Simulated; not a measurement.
# Mo3C: one candidate structure, part 2 of 3

Aim: relax Mo3C from this start, BiF3 (D0_3) type (Fm-3m, No. 225), and see where it ends.

DFT PBE, scalar-relativistic, plane waves, PAW.

### 4 Full relaxation (candidate A)

File input.yaml:

```yaml
crystal:
  lattice:
    - [0.0, 2.9979733151, 2.9979733151]
    - [2.9979733151, 0.0, 2.9979733151]
    - [2.9979733151, 2.9979733151, 0.0]
  atoms:
    - { symbol: Mo, position: [0.5, 0.5, 0.5] }
    - { symbol: Mo, position: [0.25, 0.25, 0.25] }
    - { symbol: Mo, position: [0.75, 0.75, 0.75] }
    - { symbol: C, position: [0.0, 0.0, 0.0] }
basis:
  ecutwfc: 420
kpoints:
  mp_grid: { grid: [14, 14, 14] }
hamiltonian:
  xc: pbe
scf:
  occupations: { method: gaussian, width: 0.1 }
output:
  forces: true
  stress: true
  eigenvalues: true
relax:
  adjacent_minimum: "off"
  f_tol: 0.01
  max_steps: 80
  cell: { stress_tol: 0.05 }
```

Launch:

```bash
dft run input.yaml --threads 1 --pin off --max-ram 2560MiB --backend cpu --events-out ev --progress --plain --runs-dir out
```

The program printed:

```text
Warning: RAYON_NUM_THREADS=1 ignored (pool sized by the plan → 1); use --threads N
Engine: dft, x86_64-unknown-linux-gnu
Pseudopotentials: kind: paw
Pseudopotential: Mo, paw, valence charge 14, recommended cutoff 420 eV (normal), Mo.paw
Pseudopotential: C, paw, valence charge 4, recommended cutoff 420 eV (normal), C.paw
Functional definition: PBE
  parameter kappa = 0.804
  parameter beta = 0.06672455060314922
  exchange = pbe_x(kappa = kappa, mu = beta*pi^2/3)
  correlation = pbe_c(beta = beta)
Crystal: 4 atoms, lattice volume = 53.891 Å³
Basis set: ecut = 420 eV, 1067 PW (Γ), exchange–correlation on 60×60×60 points (8 copies of the dense FFT grid, shifted against one another)
Bands: 28, of which v1, the nominal top of the filled ones, is band 23 counted from 1 (22 counted from 0)
Symmetry: 48 space group operations
Space group: Fm-3m (ITA 225), of the structure as read, at distance tolerance 3.8e-5 Å
k-points: 104 of 2744
Non-local potential: Mo, projectors of the file, l = 0: 3, l = 1: 2, l = 2: 2, l = 3: 1
Non-local potential: C, projectors of the file, l = 0: 2, l = 1: 2, l = 2: 1
PAW form: soft (Blöchl's): semilocal exchange-correlation on the pseudo side does not see the compensation charge
PAW one-centre angular grid: Mo, 590 points (default); XC on 64 Gauss nodes
PAW one-centre angular grid: C, 110 points (default); XC on 64 Gauss nodes
Initial density: superposition of atomic densities (neutral atoms: chi_scale 0, normalization atom), corrected by the library's trained network
Initial wavefunctions: pseudopotential atomic-orbital guess
Functional: x = pbe(κ = 0.804, μ = 0.2195149727645171), c = pbe(β = 0.06672455060314922)
SCF iter   1: F=—  HF=-15114.397955 eV  |F-HF|=—  |Δ(HF+E_count)|=         —  Δρ=9.54e-3  dr2=8.15e-2  ethr=1.77e-3  ⟨swp⟩=5.0  Hψ=11199  notcnv=0
preconditioner: auto → Kerker (q_TF=auto, 2.657 Å⁻¹)  [metal: Δε(μ)=0.012 eV  Ē_g=5.053 eV  σ=0.100 eV  W_gap=0.07  n_scr=14 (ndim 8)  ℏωp=23.7 eV  f_vac=0.000  D(μ)=3.39/eV (n_scr^D=26)]
SCF iter   2: F=—  HF=-15114.391368 eV  |F-HF|=—  |Δ(HF+E_count)|=   6.59e-3  Δρ=4.24e-3  dr2=1.42e-2  ethr=1.77e-4  ⟨swp⟩=1.0  Hψ=3745  notcnv=0
SCF iter   3: F=—  HF=-15114.390201 eV  |F-HF|=—  |Δ(HF+E_count)|=   1.17e-3  Δρ=6.94e-4  dr2=1.65e-4  ethr=3.09e-5  ⟨swp⟩=2.0  Hψ=3321  notcnv=0
SCF iter   4: F=—  HF=-15114.390198 eV  |F-HF|=—  |Δ(HF+E_count)|=   2.41e-6  Δρ=8.89e-5  dr2=3.09e-6  ethr=3.59e-7  ⟨swp⟩=2.3  Hψ=4137  notcnv=0
SCF iter   5: F=—  HF=-15114.390204 eV  |F-HF|=—  |Δ(HF+E_count)|=   5.85e-6  Δρ=2.06e-5  dr2=2.46e-7  ethr=6.72e-9  ⟨swp⟩=2.0  Hψ=3978  notcnv=0
SCF iter   6: F=-15114.390204 eV  HF=-15114.390204 eV  |F-HF|=3.81e-9  |Δ(HF+E_count)|=   8.59e-9  Δρ=4.23e-6  dr2=7.82e-9  ethr=2.17e-10  ⟨swp⟩=4.9  Hψ=9545  notcnv=0
the search or the solves at the SCF's close seem to have found levels that the self-consistency loop had missed (the run counts 1). By its estimate they hold under 1e-12 electrons; where the run keeps them, the occupations were computed again with them
SCF 1 converged in 6 iterations: F = -15114.390204 eV  dr2 = 7.82e-9
relax step   1: F+E_penalty+E_count = -15114.39020409 eV  Δ(F+E_penalty+E_count) = +0.000e0 eV  max|allowed force component| = 5.089e-17 eV/Å  Δτ_max = 0.0000 Å  P = -0.131 GPa  Ω = 53.891 Å³  (6 SCF iters, dr2 threshold 1.00e-7 eV, accepted)
Crystal: 4 atoms, lattice volume = 53.828 Å³
Initial density: handed on by an earlier stage of this run
Initial wavefunctions: those handed on with the density
iter 1 solved again at ethr=1.03e-8 eV; its pass at ethr=3.10e-3 eV (dr2=4.74e-6 eV) is discarded
SCF iter   1: F=—  HF=-15114.390246 eV  |F-HF|=—  |Δ(HF+E_count)|=         —  Δρ=7.99e-5  dr2=4.22e-6  ethr=1.03e-8  ⟨swp⟩=2.0  Hψ=15142  notcnv=0
preconditioner: auto → Kerker (q_TF=auto, 2.658 Å⁻¹)  [metal: Δε(μ)=0.007 eV  Ē_g=5.055 eV  σ=0.100 eV  W_gap=0.04  n_scr=14 (ndim 8)  ℏωp=23.7 eV  f_vac=0.000  D(μ)=3.54/eV (n_scr^D=26)]
SCF iter   2: F=—  HF=-15114.390250 eV  |F-HF|=—  |Δ(HF+E_count)|=   3.89e-6  Δρ=3.82e-5  dr2=7.74e-7  ethr=9.17e-9  ⟨swp⟩=1.3  Hψ=2954  notcnv=0
iter 3 did not close the SCF: its close was put off for the readings that it lacked (scf_convergence_deferred on its scf_iter line)
SCF iter   3: F=-15114.390250 eV  HF=-15114.390250 eV  |F-HF|=2.26e-9  |Δ(HF+E_count)|=   2.04e-9  Δρ=7.02e-6  dr2=1.21e-8  ethr=1.68e-9  ⟨swp⟩=2.0  Hψ=3662  notcnv=0
iter 4 did not close the SCF: its close was put off for the readings that it lacked (scf_convergence_deferred on its scf_iter line)
SCF iter   4: F=-15114.390250 eV  HF=-15114.390250 eV  |F-HF|=2.04e-10  |Δ(HF+E_count)|=   4.67e-9  Δρ=1.02e-6  dr2=4.40e-10  ethr=2.62e-11  ⟨swp⟩=2.8  Hψ=5004  notcnv=0
iter 5 did not close the SCF: its close was put off for the readings that it lacked (scf_convergence_deferred on its scf_iter line)
SCF iter   5: F=-15114.390250 eV  HF=-15114.390250 eV  |F-HF|=1.82e-12  |Δ(HF+E_count)|=  2.91e-11  Δρ=1.30e-7  dr2=7.95e-12  ethr=1.00e-12  ⟨swp⟩=2.1  Hψ=4084  notcnv=0
SCF iter   6: F=-15114.390250 eV  HF=-15114.390250 eV  |F-HF|=7.28e-12  |Δ(HF+E_count)|=  7.28e-12  Δρ=3.78e-8  dr2=8.30e-13  ethr=1.00e-12  ⟨swp⟩=1.0  Hψ=6240  notcnv=0
SCF 2 converged in 6 iterations: F = -15114.390250 eV  dr2 = 8.30e-13
relax step   2: F+E_penalty+E_count = -15114.39024963 eV  Δ(F+E_penalty+E_count) = -4.555e-5 eV  max|allowed force component| = 1.156e-16 eV/Å  Δτ_max = 0.0000 Å  P = +0.139 GPa  Ω = 53.828 Å³  energy of the carried Pulay correction = +4.704e-5 eV  (6 SCF iters, dr2 threshold 4.28e-8 eV, rejected (line search))
Crystal: 4 atoms, lattice volume = 53.860 Å³
iter 1 solved again at ethr=2.60e-9 eV; its pass at ethr=3.10e-3 eV (dr2=1.19e-6 eV) is discarded
SCF iter   1: F=—  HF=-15114.390235 eV  |F-HF|=—  |Δ(HF+E_count)|=         —  Δρ=4.03e-5  dr2=1.06e-6  ethr=2.60e-9  ⟨swp⟩=2.0  Hψ=15150  notcnv=0
preconditioner: auto → Kerker (q_TF=auto, 2.657 Å⁻¹)  [metal: Δε(μ)=0.007 eV  Ē_g=5.052 eV  σ=0.100 eV  W_gap=0.04  n_scr=14 (ndim 8)  ℏωp=23.7 eV  f_vac=0.000  D(μ)=3.54/eV (n_scr^D=26)]
SCF iter   2: F=—  HF=-15114.390239 eV  |F-HF|=—  |Δ(HF+E_count)|=   4.02e-6  Δρ=1.93e-5  dr2=1.95e-7  ethr=2.31e-9  ⟨swp⟩=1.2  Hψ=2951  notcnv=0
SCF iter   3: F=—  HF=-15114.390239 eV  |F-HF|=—  |Δ(HF+E_count)|=   1.19e-9  Δρ=3.53e-6  dr2=2.97e-9  ethr=4.23e-10  ⟨swp⟩=2.0  Hψ=3681  notcnv=0
SCF iter   4: F=—  HF=-15114.390239 eV  |F-HF|=—  |Δ(HF+E_count)|=   1.24e-9  Δρ=5.17e-7  dr2=1.04e-10  ethr=6.47e-12  ⟨swp⟩=2.8  Hψ=5068  notcnv=0
iter 5 did not close the SCF: its close was put off for the readings that it lacked (scf_convergence_deferred on its scf_iter line)
SCF iter   5: F=-15114.390239 eV  HF=-15114.390239 eV  |F-HF|=1.82e-12  |Δ(HF+E_count)|=    0.00e0  Δρ=7.36e-8  dr2=2.99e-12  ethr=1.00e-12  ⟨swp⟩=1.0  Hψ=2925  notcnv=0
SCF iter   6: F=-15114.390239 eV  HF=-15114.390239 eV  |F-HF|=1.82e-12  |Δ(HF+E_count)|=  1.82e-12  Δρ=2.64e-8  dr2=4.80e-13  ethr=1.00e-12  ⟨swp⟩=2.1  Hψ=8650  notcnv=0
SCF 3 converged in 6 iterations: F = -15114.390239 eV  dr2 = 4.80e-13
relax step   3: F+E_penalty+E_count = -15114.39023929 eV  Δ(F+E_penalty+E_count) = -3.520e-5 eV  max|allowed force component| = 2.868e-16 eV/Å  Δτ_max = 0.0000 Å  P = -0.000 GPa  Ω = 53.860 Å³  energy of the carried Pulay correction = +2.283e-5 eV  (6 SCF iters, accepted)
Initial wavefunctions: pseudopotential atomic-orbital guess (no wavefunctions were taken with the density)
iter 1 solved again at ethr=1.42e-8 eV; its pass at ethr=3.10e-3 eV (dr2=6.55e-6 eV) is discarded
SCF iter   1: F=—  HF=-15114.390220 eV  |F-HF|=—  |Δ(HF+E_count)|=         —  Δρ=1.15e-6  dr2=1.70e-10  ethr=1.42e-8  ⟨swp⟩=3.3  Hψ=19885  notcnv=0
eigensolver tolerance schedule: the retry pair's looser diagonalisation over-reported the residual by 38516.08 of it (diagonalisation noise at 0.21 of the residual, at the tolerance the schedule requests for it); recorded, not acted on — ethr = c·dr2/N_el stays at c = 1.0e-1
SCF iter   2: F=—  HF=-15114.390224 eV  |F-HF|=—  |Δ(HF+E_count)|=   4.34e-6  Δρ=6.29e-7  dr2=3.70e-11  ethr=1.00e-12  ⟨swp⟩=2.7  Hψ=5922  notcnv=0
iter 3 did not close the SCF: its close was put off for the readings that it lacked (scf_convergence_deferred on its scf_iter line)
SCF iter   3: F=-15114.390224 eV  HF=-15114.390224 eV  |F-HF|=1.09e-11  |Δ(HF+E_count)|=  4.00e-11  Δρ=2.73e-7  dr2=6.33e-12  ethr=1.00e-12  ⟨swp⟩=1.0  Hψ=2912  notcnv=0
iter 4 did not close the SCF: its close was put off for the readings that it lacked (scf_convergence_deferred on its scf_iter line)
SCF iter   4: F=-15114.390224 eV  HF=-15114.390224 eV  |F-HF|=0.00e0  |Δ(HF+E_count)|=  1.09e-11  Δρ=4.88e-8  dr2=4.01e-13  ethr=1.00e-12  ⟨swp⟩=1.0  Hψ=2912  notcnv=0
iter 5 did not close the SCF: its close was put off for the readings that it lacked (scf_convergence_deferred on its scf_iter line)
SCF iter   5: F=-15114.390224 eV  HF=-15114.390224 eV  |F-HF|=0.00e0  |Δ(HF+E_count)|=  3.64e-12  Δρ=1.07e-8  dr2=5.27e-14  ethr=1.00e-12  ⟨swp⟩=1.0  Hψ=2912  notcnv=0
iter 6 did not close the SCF: its close was put off for the readings that it lacked (scf_convergence_deferred on its scf_iter line)
SCF iter   6: F=-15114.390224 eV  HF=-15114.390224 eV  |F-HF|=3.64e-12  |Δ(HF+E_count)|=    0.00e0  Δρ=4.39e-9  dr2=1.00e-14  ethr=1.00e-12  ⟨swp⟩=1.0  Hψ=2912  notcnv=0
SCF iter   7: F=-15114.390224 eV  HF=-15114.390224 eV  |F-HF|=1.82e-12  |Δ(HF+E_count)|=  1.82e-12  Δρ=1.61e-9  dr2=1.18e-15  ethr=1.00e-12  ⟨swp⟩=1.0  Hψ=6244  notcnv=0
SCF 4 converged in 7 iterations: F = -15114.390224 eV  dr2 = 1.18e-15
relax step   4: F+E_penalty+E_count = -15114.39022396 eV  Δ(F+E_penalty+E_count) = +1.533e-5 eV  max|allowed force component| = 2.683e-16 eV/Å  Δτ_max = 0.0000 Å  P = -0.001 GPa  Ω = 53.860 Å³  stress off target by 5.23e-4 GPa  SCF on the basis re-selected at this cell (its energy is not comparable with the rows above)  (7 SCF iters)
basis re-selected at this cell: Δ(F+E_penalty+E_count) = +1.533e-5 eV, ΔP = -0.000 GPa vs the last step (what re-selecting the basis moved, of the pressure what is left beyond the Pulay correction that the steps carried, after the strain that the cell walked since its last selection, with what the two solves' SCF thresholds leave and, on support functions, any second-order correction that the steps lacked; it is no measure of the basis error at this ecutwfc). This SCF's stress stands 5.23e-4 GPa from its target on what of the cell is left free (relax.cell.stress_tol is 5.00e-2 GPa) and its largest allowed force component is 2.68e-16 eV/Å (relax.f_tol is 1.00e-2 eV/Å): within both
SCF converged after 7 iterations
Free energy (F): -15114.390224 eV
Harris-Foulkes:  -15114.390224 eV  (|F-HF|=1.82e-12)
Internal energy: -15114.372537 eV  (E = F + TS)
E sigma→0 (E₀):  -15114.381380 eV
Entropy (-TS):   -0.017687 eV (-4.422 meV/atom)
Fermi energy:    19.905428 eV
--- Per-component energies (eV) ---
  E_band       = -165.254409
  E_kinetic    = 1410.084250
  E_local      = -2603.647632  (includes V_loc(G=0)·N_el)
  E_nonlocal   = 459.981144
  E_hartree    = 876.388657
  E_xc         = -597.258634
  E_vxc        = -745.051853  (∫ρ·V_xc dr)
  E_paw        = -9703.567007  (= ΣΔE_a)
  E_vpaw       = -439.397786  (= ΣTr[D̂ρ^β])
  E_aug_tail   = 0.000155  (compensation charges beyond the density's cutoff)
  E_ewald      = -4956.353470
  E_smearing   = -0.017687  (= −TS)
  E_closure    = 0.000000  (closes the sum)
  Σ components = -15114.390224   (vs F -15114.390224, Δ=0.00e0)
--- Forces (eV/Å), atoms counted from 1 ---
  atom   1  Mo     0.00000000     0.00000000     0.00000000
  atom   2  Mo     0.00000000     0.00000000     0.00000000
  atom   3  Mo    -0.00000000    -0.00000000    -0.00000000
  atom   4  C      0.00000000     0.00000000    -0.00000000
  max |Σ_I F_I| component: 1.30e-16 eV/Å
--- Stress (GPa, compression-positive) ---
       -0.000523       0.000000       0.000000
        0.000000      -0.000523      -0.000000
        0.000000       0.000000      -0.000523
  P = ⅓ Tr σ = -0.0005 GPa (-0.005 kbar)
--- Band table (eV; the first three rows and the last of 104) ---
  k-point 0: bands = ["-41.3805", "-40.9584", "-40.8179", "-15.7094", "-15.7094", "-15.7094", "-15.3475", "-15.3475", "-15.3475", "-14.6139", "-14.6139", "-14.6139", "8.2265", "14.9357", "14.9357", "15.0499", "15.0499", "15.0499", "17.7324", "17.7324", "17.7324", "18.4050", "22.0986", "22.0986", "22.0986", "22.2911", "22.2911", "22.4586"]
  k-point 1: bands = ["-41.3748", "-40.9599", "-40.8224", "-15.7310", "-15.7227", "-15.7227", "-15.3348", "-15.3348", "-15.3100", "-14.6304", "-14.6130", "-14.6130", "8.2719", "14.7520", "14.7520", "14.9316", "15.3232", "15.3232", "17.7095", "17.7095", "17.7333", "18.6385", "21.3755", "21.7410", "21.7410", "22.2458", "22.2458", "22.6481"]
  k-point 2: bands = ["-41.3582", "-40.9642", "-40.8356", "-15.7715", "-15.7558", "-15.7558", "-15.3038", "-15.3038", "-15.2259", "-14.6755", "-14.6102", "-14.6102", "8.3983", "14.6138", "14.6138", "14.6994", "15.7170", "15.7170", "17.6237", "17.6533", "17.6533", "19.2708", "20.6035", "21.2227", "21.2227", "22.1268", "22.1268", "22.6031"]
  k-point 103: bands = ["-41.1298", "-41.0223", "-41.0132", "-16.1219", "-15.8728", "-15.7183", "-15.4040", "-14.9530", "-14.9406", "-14.7315", "-14.6611", "-14.5882", "9.0853", "14.5108", "14.6678", "15.6826", "16.8072", "17.0034", "17.0972", "17.2699", "18.2708", "18.5876", "18.7994", "20.4146", "20.5624", "21.0193", "21.0229", "21.0317"]
--- Relaxed structure (3 steps of the walk, 2 accepted, 1 SCFs on fresh bases) ---
  F+E_penalty+E_count = -15114.39022396 eV   max|allowed force component| = 2.683e-16 eV/Å   (the final SCF, on the basis selected at the relaxed cell)
  cell:  # Å, volume = 53.8604 Å³
    - [1.751534136307859e-35, 2.997412314305537, 2.997412314305537]
    - [2.997412314305537, 1.4330733842518846e-35, 2.997412314305537]
    - [2.997412314305537, 2.997412314305537, 2.866146768503769e-35]
  atoms:
    - { symbol: Mo, position: [0.5, 0.5, 0.5] }
    - { symbol: Mo, position: [0.25, 0.25, 0.25] }
    - { symbol: Mo, position: [0.7500000000000001, 0.7500000000000001, 0.7500000000000001] }
    - { symbol: C, position: [2.572151960978009e-35, -1.348811394171395e-35, -8.218339192393151e-36] }
```

It took 27 s on 1 thread of Intel Xeon Platinum 8488C (Sapphire Rapids), shared host; peak memory 0.46 GiB.

Relaxation path:

| step | energy from step 1 (eV/cell) | largest force component (eV/Å) | pressure (GPa) | volume (Å³) |
| --- | --- | --- | --- | --- |
| 1 | 0.0000 | 0.0000 | -0.13 | 53.89 |
| 2 | 0.0000 | 0.0000 | 0.14 | 53.83 |
| 3 | 0.0000 | 0.0000 | 0.00 | 53.86 |
| 4 | 0.0000 | 0.0000 | 0.00 | 53.86 |

Step 1 is the start. Step 4 repeats the geometry before it on a plane-wave basis chosen anew for that cell, so its energy need not be comparable with the rows above. Step 2 was tried and not accepted.

Lengths and angles in the start's conventional setting:

|  | before | after | change |
| --- | --- | --- | --- |
| a (Å) | 5.996 | 5.995 | 0.0 % |
| b (Å) | 5.996 | 5.995 | 0.0 % |
| c (Å) | 5.996 | 5.995 | 0.0 % |
| volume (Å³/atom) | 13.47 | 13.47 | -0.1 % |
| shortest distance (Å) | 2.596 | 2.596 | 0.0 % |
| space group (0.01 Å) | Fm-3m | Fm-3m | same |

The run keeps the 48 symmetry operations of the start, so it could not have lowered the symmetry.

### 5 Stability test: the unmoved cell on a coarse mesh (candidate A)

File input.yaml:

```yaml
crystal:
  lattice:
    - [0.0, 2.9974123143, 2.9974123143]
    - [2.9974123143, 2.9974123143, 0.0]
    - [-2.9974123143, 5.9948246286, -2.9974123143]
  atoms:
    - { symbol: Mo, position: [0.75, 0.75, 0.75] }
    - { symbol: Mo, position: [0.25, 0.25, 0.25] }
    - { symbol: Mo, position: [0.375, 0.375, 0.875] }
    - { symbol: Mo, position: [0.875, 0.875, 0.375] }
    - { symbol: Mo, position: [0.125, 0.125, 0.625] }
    - { symbol: Mo, position: [0.625, 0.625, 0.125] }
    - { symbol: C, position: [0.5, 0.5, 0.5] }
    - { symbol: C, position: [0.0, 0.0, 0.0] }
basis:
  ecutwfc: 420
kpoints:
  mp_grid: { grid: [6, 6, 6] }
hamiltonian:
  xc: pbe
scf:
  occupations: { method: gaussian, width: 0.1 }
output:
  forces: true
  stress: true
  eigenvalues: true
```

Launch:

```bash
dft run input.yaml --threads 1 --pin off --max-ram 2560MiB --backend cpu --events-out ev --progress --plain --runs-dir out
```

The program printed (excerpt; [...] marks lines left out):

```text
Warning: RAYON_NUM_THREADS=1 ignored (pool sized by the plan → 1); use --threads N
[...]
[... 4 set-up lines as earlier in the session ...]
[...]
Crystal: 8 atoms, lattice volume = 107.721 Å³
[...]
  atom   5  Mo    -0.03755496     0.03755496    -0.03755496
  atom   6  Mo    -0.03755496     0.03755496    -0.03755496
  atom   7  C     -0.00000000     0.00000000    -0.00000000
  atom   8  C     -0.00000000     0.00000000     0.00000000
[...]
--- Stress (GPa, compression-positive) ---
       -0.077957       0.110511      -0.110511
        0.110511      -0.077957       0.110511
       -0.110511       0.110511      -0.077957
  P = ⅓ Tr σ = -0.0780 GPa (-0.780 kbar)
--- Band table (eV; the first three rows and the last of 32) ---
[...]
```

Run time: 8.4 s. Hardware: 1 thread of Intel Xeon Platinum 8488C (Sapphire Rapids), shared host; peak memory 0.46 GiB.

The cell is 2 times the relaxed one, so that distortions of longer period can show.

(Continued in part 3 of 3.)
